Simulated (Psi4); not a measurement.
**CEPA(3)/6-31+G(d) (density fitting, Cartesian functions) run of CH4BeO (BeMe(OH))**

What is the energy change on altering one bond length of CH4BeO (BeMe(OH)) at CEPA(3)/6-31+G* (density fitting, Cartesian functions)? 

The results are computed with Psi4 1.11.

2 further runs of the same task are left out: 2 set aside as unsound or not needed.

### Step 1. The system as given

CH4BeO has 7 atoms, charge 0, and is taken as a singlet. As SMILES, `[CH3][Be][OH]`. The shape comes from GFN2-xTB, which is rough for such elements, and wasn't checked as a minimum.

Bond lengths: Be1–C2 1.729 Å, Be1–O6 1.373 Å, C2–H3 1.088 Å, C2–H4 1.087 Å, C2–H5 1.087 Å, O6–H7 0.941 Å. Angles: C2–Be1–O6 175.7°, Be1–C2–H3 113.0°, Be1–C2–H4 112.4°, Be1–C2–H5 115.5°, Be1–O6–H7 170.7°, H3–C2–H4 105.0°, H3–C2–H5 105.0°, H4–C2–H5 105.1°.

### Step 2. A single-point energy at CEPA(3)/6-31+G(d) (density fitting, Cartesian functions)

File calc.in:

```
memory 1.6 GB

molecule {
  0 1
  Be    -0.006280    -0.015230    -0.652640
  C     -0.078510     0.117290     1.069890
  H      0.901910     0.084180     1.539690
  H     -0.636430    -0.696800     1.525740
  H     -0.541080     1.024400     1.449840
  O      0.080980    -0.219140    -2.007930
  H      0.279410    -0.294690    -2.924590
  symmetry c1
}

set {
  basis 6-31+G*
  scf_type df
  freeze_core true
}

energy("cepa(3)")
print_variables()
```

On the command line:

```bash
$ psi4 calc.in calc.out -n 1
```

calc.out:

```text
[...]
  Running in c1 symmetry.
[...]
  Nuclear repulsion =   50.224542105383094
[...]
  Multiplicity = 1
[...]
  Nalpha       = 11
  Nbeta        = 11
[...]
    Number of basis functions: 65
[...]
   @DF-RHF iter   1:  -129.55844448760382   -1.05049e+00   1.03991e-02 DIIS/ADIIS
[...]
   @DF-RHF iter  10:  -129.76015983142804   -2.53237e-11   9.50786e-09 DIIS
[...]
    Orbital Energies [Eh]
    ---------------------
    Doubly Occupied:
       1A    -20.551871     2A    -11.176945     3A     -4.641379
       4A     -1.315012     5A     -0.904570     6A     -0.732603
       7A     -0.523760     8A     -0.523347     9A     -0.504062
      10A     -0.503311    11A     -0.427336
[...]
  @DF-RHF Final Energy:  -129.76015983142804
   => Energetics <=
    Nuclear Repulsion Energy =             50.2245421053830938
    One-Electron Energy =                -276.3610115377778129
    Two-Electron Energy =                  96.3763096009666924
    Total Energy =                       -129.7601598314280409
[...]
 Multipole Moments:
 ------------------------------------------------------------------------------------
     Multipole            Electronic (a.u.)      Nuclear  (a.u.)        Total (a.u.)
 ------------------------------------------------------------------------------------
 L = 1.  Multiply by 2.5417464519 to convert [e a0] to [Debye]
 Dipole X            :          0.1364466           -0.0105161            0.1259306
 Dipole Y            :         -0.2411400            0.2676268            0.0264868
 Dipole Z            :         -4.2330017            3.7119995           -0.5210023
 Magnitude           :                                                    0.5366595
[...]
      * SCS-MP2 total energy:                 -130.111288944850
[...]
      * MP2 total energy:                     -130.116088245217
[...]
```

Wall time 3.6 s (1 thread of INTEL XEON PLATINUM 8581C at 2.10GHz (Emerald Rapids), shared host); peak memory 0.32 GiB.

### Step 3. The distorted shape at the same level

File run.py:

```python
import psi4

psi4.set_memory('1600 MB')
psi4.set_num_threads(1)
psi4.set_output_file('ch4beo.out', False)

molecule = psi4.geometry("""
0 1
Be     0.013571    -0.022788    -0.744341
C     -0.058659     0.109732     0.978189
H      0.921761     0.076622     1.447989
H     -0.616579    -0.704358     1.434039
H     -0.521229     1.016842     1.358139
O      0.100831    -0.226698    -2.099631
H      0.279410    -0.294690    -2.924590
symmetry c1
""")

psi4.set_options({
    'basis': '6-31+G*',
    'scf_type': 'df',
    'freeze_core': True,
})

result, w = psi4.energy("cepa(3)", molecule=molecule, return_wfn=True)
print(f'total energy {result:.8f} hartree = {result * 27.211386:.5f} eV')
```

On the command line:

```bash
$ python run.py
```

ch4beo.out:

```text
[...]
  Running in c1 symmetry.
[...]
  Nuclear repulsion =   50.789215523544144
[...]
  Multiplicity = 1
[...]
  Nalpha       = 11
  Nbeta        = 11
[...]
    Number of basis functions: 65
[...]
   @DF-RHF iter   1:  -129.54909721264033   -9.85009e-01   1.04356e-02 DIIS/ADIIS
[...]
   @DF-RHF iter  10:  -129.74904227746225   -2.09468e-11   8.39555e-09 DIIS
[...]
    Orbital Energies [Eh]
    ---------------------
    Doubly Occupied:
       1A    -20.543633     2A    -11.178002     3A     -4.642916
       4A     -1.345327     5A     -0.905611     6A     -0.764801
       7A     -0.525641     8A     -0.525201     9A     -0.508606
      10A     -0.507897    11A     -0.428553
[...]
  @DF-RHF Final Energy:  -129.74904227746225
   => Energetics <=
    Nuclear Repulsion Energy =             50.7892155235441436
    One-Electron Energy =                -277.3241398681470855
    Two-Electron Energy =                  96.7858820671406903
    Total Energy =                       -129.7490422774622516
[...]
 Multipole Moments:
 ------------------------------------------------------------------------------------
     Multipole            Electronic (a.u.)      Nuclear  (a.u.)        Total (a.u.)
 ------------------------------------------------------------------------------------
 L = 1.  Multiply by 2.5417464519 to convert [e a0] to [Debye]
 Dipole X            :          0.1387247           -0.0277616            0.1109631
 Dipole Y            :         -0.2411206            0.2741928            0.0330723
 Dipole Z            :         -4.2379309            3.7916645           -0.4462663
 Magnitude           :                                                    0.4610425
[...]
      * SCS-MP2 total energy:                 -130.095559817104
[...]
      * MP2 total energy:                     -130.100258642263
[...]
```

On the terminal:

```text
total energy -130.11965228 hartree = -3540.73608 eV
```

It took 3.6 s on 1 thread of INTEL XEON PLATINUM 8581C at 2.10GHz (Emerald Rapids), shared host; peak memory 0.32 GiB.

### Step 4. Outcome

Level: CEPA(3)/6-31+G* (density fitting, Cartesian functions), 3 core orbitals frozen.

| quantity | value |
| --- | --- |
| first shape: total energy | -130.13505 Eh |
| first shape: HOMO energy (Hartree–Fock orbitals) | -11.63 eV |
| first shape: LUMO energy (Hartree–Fock orbitals) | 0.90 eV |
| first shape: HOMO–LUMO gap (Hartree–Fock orbitals) | 12.53 eV |
| first shape: correlation energy (3 core orbitals frozen) | -374.9 mEh |
| distorted shape: total energy | -130.11965 Eh |
| distorted shape: HOMO energy (Hartree–Fock orbitals) | -11.66 eV |
| distorted shape: LUMO energy (Hartree–Fock orbitals) | 0.90 eV |
| distorted shape: HOMO–LUMO gap (Hartree–Fock orbitals) | 12.56 eV |
| distorted shape: correlation energy (3 core orbitals frozen) | -370.6 mEh |
| energy change with the O6–H7 bond shortened from 0.941 to 0.847 Å | 0.419 eV |

With the O6–H7 bond shortened from 0.941 to 0.847 Å the energy rises by 0.42 eV (40.4 kJ/mol). The first shape isn't relaxed at this level, so the change isn't measured from a minimum.
